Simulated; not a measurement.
# Ba2CoH (element-swapped structure): how the settings move a single-point run, part 2 of 2

Question: which choices in the input matter for Ba2CoH (element-swapped structure)?

Reference level DFT PBE, plane waves, PAW, scalar-relativistic, no spin polarisation.

### 5 Changing settings: xc revpbe

The input, input.yaml:

```yaml
crystal:
  lattice:
    - [4.057812, 0.0, 0.0]
    - [-2.028906, 3.51417, 0.0]
    - [0.0, -2.342776, 6.884975]
  atoms:
    - { symbol: Co, position: [0.5, 0.0, 0.5] }
    - { symbol: Ba, position: [0.24004, 0.48008, 0.72012] }
    - { symbol: Ba, position: [0.75996, 0.51992, 0.27988] }
    - { symbol: H, position: [0.0, 0.0, 0.0] }
  symmetry: { tolerance: 0.0003 }
kpoints:
  mp_grid: { grid: [5, 5, 5], shift: [0, 0, 0] }
magnetization:
  spin_polarized: false
scf:
  occupations: { method: fermi_dirac, width: 0.0175 }
hamiltonian:
  pseudopotentials: { kind: paw }
  xc: revpbe
basis:
  ecutwfc: 420
output:
  forces: true
  stress: true
  eigenvalues: true
```

On the command line:

```
> dft run input.yaml --threads 1 --pin off --max-ram 2560MiB --backend cpu --events-out ev --progress --plain --runs-dir out
```

The program printed:

```text
Warning: crystal.lattice misses the space group found at crystal.symmetry.tolerance 3.0e-4 in a digit that the deck types, which is why this is a warning: making the lattice exact moves one of its numbers by a whole unit of that number's last typed decimal, or more. The operation that it misses by the most changes a squared length by the fraction 1.32e-6. The run uses the lattice that is a stretch of the typed one, with no rotation, onto the one that keeps every operation to a double's rounding (on a very oblique basis the stretch itself rounds by more); the deck's lattice vector that moved farthest moved by 1.58e-6 Å. To run the lattice as typed, set crystal.symmetry.tolerance under 1.31e-6, the least fraction by which an operation that the lattice misses changes a squared length (the same key also sets how far an atom may lie from its image, so lowering it can lose operations that the atoms keep only within it), or set crystal.symmetry.detect: false (a key that needs symmetry detection or time reversal refuses this as the deck is read). crystal.lattice made exact, in Å and degrees: [[4.05781299547823, 0.0, 0.0], [-2.028906497739115, 3.5141691378906277, -1.0208225031664168e-6], [0.0, -2.342777425260664, 6.884975680549207]]. Pasted over the deck's crystal.lattice, beside positions in fractional coordinates, it runs the same cell (given as lengths and angles, that cell in the form's own orientation, a rigid turn of the misfit's size from the one run here, for which a checkpoint.post_process_only pass over this run's state can be refused: where this run relaxes nothing, give such a pass this deck's own crystal.lattice, as typed; behind a relaxation, as crystal.lattice, the state's own cell, identity.cell in its checkpoint.json), and a matrix so pasted ends this notice, except on a very skew basis of the lattice, where the rounding of the pasted numbers themselves can read as a misfit: the cell is then moved again, and that move is told again. The lattice as run is in this notice's lattice.as_run_ang field (Run.prep()["deck_notices"] in Python, the deck_notice line of an events file, deck_notices of dft run --dry-run=json, or deck_notices in record.json in the deck's checkpoint.write directory).
Warning: RAYON_NUM_THREADS=1 ignored (pool sized by the plan → 1); use --threads N
Engine: dft, x86_64-unknown-linux-gnu
Pseudopotentials: kind: paw
Pseudopotential: Co, paw, valence charge 17, recommended cutoff 420 eV (normal), Co.paw
Pseudopotential: Ba, paw, valence charge 10, recommended cutoff 420 eV (normal), Ba.paw
Pseudopotential: H, paw, valence charge 1, recommended cutoff 420 eV (normal), H.paw
Functional definition: revPBE
  parameter kappa = 1.245
  parameter beta = 0.06672455060314922
  exchange = pbe_x(kappa = kappa, mu = beta*pi^2/3)
  correlation = pbe_c(beta = beta)
Crystal: 4 atoms, lattice volume = 98.179 Å³
Basis set: ecut = 420 eV, 1919 PW (Γ), exchange–correlation on 60×60×100 points (8 copies of the dense FFT grid, shifted against one another)
Bands: 23, of which v1, the nominal top of the filled ones, is band 19 counted from 1 (18 counted from 0)
Symmetry: 12 space group operations
Space group: R-3m (ITA 166), of the structure as read, at distance tolerance 1.4e-3 Å
k-points: 19 of 125
Non-local potential: Co, projectors of the file, l = 0: 3, l = 1: 2, l = 2: 3, l = 3: 1
Non-local potential: Ba, projectors of the file, l = 0: 3, l = 1: 2, l = 2: 2, l = 3: 2
Non-local potential: H, projectors of the file, l = 0: 2, l = 1: 1
PAW form: soft (Blöchl's): semilocal exchange-correlation on the pseudo side does not see the compensation charge
PAW frozen core: Co, regenerated for the run's functional, and the local potential with it (the file was generated under x = pbe(κ = 0.804, μ = 0.2195149727645171), c = pbe(β = 0.06672455060314922))
PAW frozen core: Ba, regenerated for the run's functional, and the local potential with it (the file was generated under x = pbe(κ = 0.804, μ = 0.2195149727645171), c = pbe(β = 0.06672455060314922))
PAW one-centre angular grid: Co, 590 points (default); XC on 64 Gauss nodes
PAW one-centre angular grid: Ba, 194 points (default); XC on 64 Gauss nodes
PAW one-centre angular grid: H, 110 points (default); XC on 64 Gauss nodes
Initial density: superposition of atomic densities (neutral atoms: chi_scale 0, normalization atom), corrected by the library's trained network
Initial wavefunctions: pseudopotential atomic-orbital guess
Functional: x = revpbe(κ = 1.245, μ = 0.2195149727645171), c = pbe(β = 0.06672455060314922)
SCF iter   1: F=—  HF=-17056.657666 eV  |F-HF|=—  |Δ(HF+E_count)|=         —  Δρ=3.42e-2  dr2=1.21e0  ethr=1.77e-3  ⟨swp⟩=6.3  Hψ=2488  notcnv=0
preconditioner: auto → Resta (q_TF=auto, 2.329 Å⁻¹)  ε∞=6.4  [insulator: Δε(μ)=0.189 eV  Ē_g=8.241 eV  σ=0.018 eV  W_gap=0.93  n_scr=22 (ndim 8)  ℏωp=19.1 eV  f_vac=0.000  D(μ)=0.87/eV (n_scr^D=2)  ε∞_Penn≈6.4]
SCF iter   2: F=—  HF=-17056.591946 eV  |F-HF|=—  |Δ(HF+E_count)|=   6.57e-2  Δρ=3.63e-3  dr2=4.62e-2  ethr=1.77e-3  ⟨swp⟩=2.0  Hψ=653  notcnv=0
SCF iter   3: F=—  HF=-17056.586710 eV  |F-HF|=—  |Δ(HF+E_count)|=   5.24e-3  Δρ=2.65e-3  dr2=1.81e-2  ethr=1.22e-4  ⟨swp⟩=2.3  Hψ=862  notcnv=0
SCF iter   4: F=—  HF=-17056.585754 eV  |F-HF|=—  |Δ(HF+E_count)|=   9.56e-4  Δρ=8.48e-4  dr2=8.89e-4  ethr=4.76e-5  ⟨swp⟩=2.4  Hψ=632  notcnv=0
SCF iter   5: F=—  HF=-17056.585929 eV  |F-HF|=—  |Δ(HF+E_count)|=   1.75e-4  Δρ=6.20e-4  dr2=3.84e-4  ethr=2.34e-6  ⟨swp⟩=2.3  Hψ=778  notcnv=0
SCF iter   6: F=—  HF=-17056.585979 eV  |F-HF|=—  |Δ(HF+E_count)|=   4.98e-5  Δρ=2.88e-4  dr2=8.05e-5  ethr=1.01e-6  ⟨swp⟩=2.0  Hψ=605  notcnv=0
SCF iter   7: F=—  HF=-17056.585992 eV  |F-HF|=—  |Δ(HF+E_count)|=   1.30e-5  Δρ=1.34e-4  dr2=1.69e-5  ethr=2.12e-7  ⟨swp⟩=1.8  Hψ=453  notcnv=0
SCF iter   8: F=—  HF=-17056.585992 eV  |F-HF|=—  |Δ(HF+E_count)|=   9.28e-8  Δρ=1.64e-5  dr2=1.78e-7  ethr=4.45e-8  ⟨swp⟩=1.6  Hψ=501  notcnv=0
SCF iter   9: F=-17056.585992 eV  HF=-17056.585992 eV  |F-HF|=3.70e-9  |Δ(HF+E_count)|=   5.78e-8  Δρ=3.21e-6  dr2=1.06e-8  ethr=2.63e-10  ⟨swp⟩=7.6  Hψ=2179  notcnv=0
SCF 1 converged in 9 iterations: F = -17056.585992 eV  dr2 = 1.06e-8
SCF converged after 9 iterations
Free energy (F): -17056.585992 eV
Harris-Foulkes:  -17056.585992 eV  (|F-HF|=3.70e-9)
Internal energy: -17056.582727 eV  (E = F + TS)
E sigma→0 (E₀):  -17056.584359 eV
Entropy (-TS):   -0.003265 eV (-0.816 meV/atom)
Fermi energy:    9.587214 eV
--- Per-component energies (eV) ---
  E_band       = -435.732303
  E_kinetic    = 823.861271
  E_local      = -5910.375890  (includes V_loc(G=0)·N_el)
  E_nonlocal   = 579.791693
  E_hartree    = 2572.834128
  E_xc         = -507.560932
  E_vxc        = -491.888797  (∫ρ·V_xc dr)
  E_paw        = -11996.289894  (= ΣΔE_a)
  E_vpaw       = -582.782810  (= ΣTr[D̂ρ^β])
  E_aug_tail   = -0.001010  (compensation charges beyond the density's cutoff)
  E_ewald      = -2618.738838
  E_core_change = -0.103256  (= ΣΔE_core)
  E_smearing   = -0.003265  (= −TS)
  E_closure    = 0.000000  (closes the sum)
  Σ components = -17056.585992   (vs F -17056.585992, Δ=0.00e0)
--- Forces (eV/Å), atoms counted from 1 ---
  atom   1  Co    -0.00000000    -0.00000000     0.00000000
  atom   2  Ba    -0.00000000     0.00000053     1.82500068
  atom   3  Ba     0.00000000    -0.00000053    -1.82500068
  atom   4  H      0.00000000     0.00000000     0.00000000
  max |Σ_I F_I| component: 2.22e-16 eV/Å
--- Stress (GPa, compression-positive) ---
        8.248680       0.000000       0.000000
        0.000000       8.248680      -0.000000
        0.000000      -0.000000       7.900349
  P = ⅓ Tr σ = 8.1326 GPa (81.326 kbar)
--- Band table (eV; the first three rows and the last of 19) ---
  k-point 0: bands = ["-83.7027", "-47.0363", "-47.0363", "-47.0032", "-17.7837", "-17.6108", "-3.8112", "-2.7846", "-2.7846", "-2.5624", "-2.5579", "-2.5579", "5.7931", "8.7319", "8.7319", "8.7331", "8.8542", "9.1069", "9.1069", "9.3428", "11.4398", "11.4398", "13.3278"]
  k-point 1: bands = ["-83.7027", "-47.0363", "-47.0363", "-47.0032", "-17.7777", "-17.6173", "-3.7445", "-2.7790", "-2.7790", "-2.6549", "-2.5640", "-2.5640", "5.9818", "8.3287", "8.7363", "8.7363", "8.9783", "9.1046", "9.1046", "9.4840", "11.5013", "11.5013", "13.1391"]
  k-point 2: bands = ["-83.7027", "-47.0363", "-47.0363", "-47.0032", "-17.7667", "-17.6290", "-3.6060", "-2.8341", "-2.7692", "-2.7692", "-2.5747", "-2.5747", "6.3851", "7.8262", "8.7426", "8.7426", "8.9640", "9.1023", "9.1023", "9.6633", "11.6095", "11.6095", "13.1008"]
  k-point 18: bands = ["-83.7027", "-47.0369", "-47.0366", "-47.0031", "-17.6012", "-17.5791", "-3.6747", "-3.5377", "-3.2676", "-3.0831", "-2.8892", "-2.8135", "6.9435", "8.4804", "8.8537", "9.1460", "9.2613", "9.4636", "9.5106", "10.5145", "11.3154", "11.5632", "12.1606"]
```

Run time: 2.5 s. Hardware: 1 thread of an x86-64 CPU, shared host; peak memory 0.43 GiB.

After a change of functional the difference of the totals has no physical meaning; the pressure goes from 6.9 to 8.1 GPa and the largest force goes from 1.75 to 1.83 eV/Å. At this fixed cell a higher pressure means that this functional prefers a larger volume than the reference.

### 6 The same system, input altered

The input, input.yaml:

```yaml
crystal:
  lattice:
    - [4.057812, 0.0, 0.0]
    - [-2.028906, 3.51417, 0.0]
    - [0.0, -2.342776, 6.884975]
  atoms:
    - { symbol: Co, position: [0.5, 0.0, 0.5] }
    - { symbol: Ba, position: [0.24004, 0.48008, 0.72012] }
    - { symbol: Ba, position: [0.75996, 0.51992, 0.27988] }
    - { symbol: H, position: [0.0, 0.0, 0.0] }
  symmetry: { tolerance: 0.0003 }
kpoints:
  mp_grid: { grid: [5, 5, 5], shift: [0, 0, 0] }
magnetization:
  spin_polarized: false
scf:
  occupations: { method: fixed }
  max_iter: 100
hamiltonian:
  pseudopotentials: { kind: paw }
  xc: pbe
basis:
  ecutwfc: 420
output:
  forces: true
  stress: true
  eigenvalues: true
```

On the command line:

```
> dft run input.yaml --threads 1 --pin off --max-ram 2560MiB --backend cpu --events-out ev --progress --plain --runs-dir out
```

The program printed (excerpt; [...] marks lines left out):

```text
Warning: crystal.lattice misses the space group found at crystal.symmetry.tolerance 3.0e-4 in a digit that the deck types, which is why this is a warning: making the lattice exact moves one of its numbers by a whole unit of that number's last typed decimal, or more. The operation that it [...]
Warning: RAYON_NUM_THREADS=1 ignored (pool sized by the plan → 1); use --threads N
[...]
Pseudopotentials: kind: paw
Pseudopotential: Co, paw, valence charge 17, recommended cutoff 420 eV (normal), Co.paw
Pseudopotential: Ba, paw, valence charge 10, recommended cutoff 420 eV (normal), Ba.paw
Pseudopotential: H, paw, valence charge 1, recommended cutoff 420 eV (normal), H.paw
Functional definition: PBE
[...]
Crystal: 4 atoms, lattice volume = 98.179 Å³
Basis set: ecut = 420 eV, 1919 PW (Γ), exchange–correlation on 60×60×100 points (8 copies of the dense FFT grid, shifted against one another)
Bands: 23, of which v1, the nominal top of the filled ones, is band 19 counted from 1 (18 counted from 0)
Symmetry: 12 space group operations
Space group: R-3m (ITA 166), of the structure as read, at distance tolerance 1.4e-3 Å
k-points: 19 of 125
[...]
SCF iter   1: F=—  HF=-17039.550069 eV  |F-HF|=—  |Δ(HF+E_count)|=         —  Δρ=3.21e-2  dr2=1.11e0  ethr=1.77e-3  ⟨swp⟩=4.7  Hψ=2000  notcnv=0  defer=32
[...]
SCF iter  11: F=-17039.477842 eV  HF=-17039.477842 eV  |F-HF|=4.98e-8  |Δ(HF+E_count)|=   1.67e-8  Δρ=7.40e-6  dr2=7.24e-8  ethr=2.63e-10  ⟨swp⟩=7.9  Hψ=2680  notcnv=0
[...]
SCF converged after 11 iterations
Free energy (F): -17039.477842 eV
[...]
E sigma→0 (E₀):  -17039.477842 eV
Fermi energy:    9.490904 eV
[...]
--- Forces (eV/Å), atoms counted from 1 ---
  atom   1  Co    -0.00000000    -0.00000000     0.00000000
  atom   2  Ba     0.00000000     0.00000050     1.72034180
  atom   3  Ba     0.00000000    -0.00000050    -1.72034180
  atom   4  H      0.00000000     0.00000000     0.00000000
[...]
--- Stress (GPa, compression-positive) ---
        6.845508       0.000000       0.000000
        0.000000       6.845508      -0.000000
        0.000000      -0.000000       6.253902
  P = ⅓ Tr σ = 6.6483 GPa (66.483 kbar)
--- Band table (eV; the first three rows and the last of 19) ---
[... band rows left out ...]
[...]
```

Run time: 3 s. Hardware: 1 thread of an x86-64 CPU, shared host; peak memory 0.4 GiB.

### 7 Checking the result

This run ends as converged, with warnings (band overlap at count, metallic iterate, structure snapped to symmetry). Its log warns: «crystal.lattice misses the space group found at crystal.symmetry.tolerance 3.0e-4 in a digit that the deck types ...»

The suspect setting: scf.occupations.method is fixed; scf.occupations.width is missing. What could go wrong: fixed occupations where they can't hold. It still converged here, which does not make the setting sound.

To undo it: set scf.occupations.method to fermi_dirac and scf.occupations.width to 0.0175.

Changing the smearing moves the energy by +1.7 meV/atom (σ→0 values), and the largest force goes from 1.75 to 1.72 eV/Å. Cost: 11 SCF cycles against 9.

### 8 Side by side

What follows sums up all 2 parts.

| run | ending | energy change | pressure (GPa) | gap (eV) | force (eV/Å) | cycles | time |
| --- | --- | --- | --- | --- | --- | --- | --- |
| reference | converged | 0 | 6.9 | 0.00 | 1.75 | 9 | 2.3 s |
| 1: occupations.method gaussian, occupations.width 0.01 | converged | +0.1 meV/atom (σ→0) | 6.8 | 0.00 | 1.75 | 8 | 2.4 s |
| 2: occupations.method methfessel_paxton, occupations.width 0.05, hubbard.sites [{species: Co, l: d, u_eff: 8.0}], hubbard.double_counting amf | converged | -47.2 meV/atom (σ→0) (U changed: no physical gain or loss) | 9.5 | 0.00 | 2.32 | 24 | 5.7 s |
| 3: xc revpbe | converged | not comparable | 8.1 | 0.00 | 1.83 | 9 | 2.5 s |
| 4: occupations.method fixed, width left out | converged | +1.7 meV/atom (σ→0) | 6.6 | 0.00 | 1.72 | 11 | 3 s |

Residual by cycle in the longest SCF loop of each run; runs are numbered as in the table. The quantity is the density residual dr2, in eV.

| cycle | reference | run 1 | run 2 | run 3 | run 4 |
| --- | --- | --- | --- | --- | --- |
| 1 | 1.06 | 1.09 | 18.4 | 1.21 | 1.11 |
| 3 | 0.0132 | 0.00383 | 6.16 | 0.0181 | 0.205 |
| 5 | 2.5e-4 | 1.1e-4 | 28.6 | 3.8e-4 | 0.0299 |
| 7 | 1.3e-5 | 9.3e-7 | 0.881 | 1.7e-5 | 1.9e-5 |
| 9 | 3.0e-9 | - | 2.95 | 1.1e-8 | 8.0e-7 |
| 11 | - | - | 0.505 | - | 7.2e-8 |
| 14 | - | - | 0.0385 | - | - |
| 16 | - | - | 0.0115 | - | - |
| 18 | - | - | 3.3e-4 | - | - |
| 20 | - | - | 1.3e-4 | - | - |
| 22 | - | - | 6.3e-5 | - | - |
| 24 | - | - | 8.6e-9 | - | - |

What this shows: Of the converged runs whose energies compare with the reference's, «occupations.method fixed, width left out» moves the energy most (+1.7 meV/atom). Run 4 forced a fixed filling on bands that overlap, as the log warns, so it is not on the ground state. A changed U is a change of model: its shifts are not errors of convergence. The reference has no spin polarisation; with Co present, a magnetic state may lie lower.

Caveats on the reference run: its mesh is coarse for a cell with so small a gap or none; the cell is far from equilibrium (7 GPa, forces up to 1.7 eV/Å), so its values aren't those of the relaxed material; the structure is made up and not relaxed.
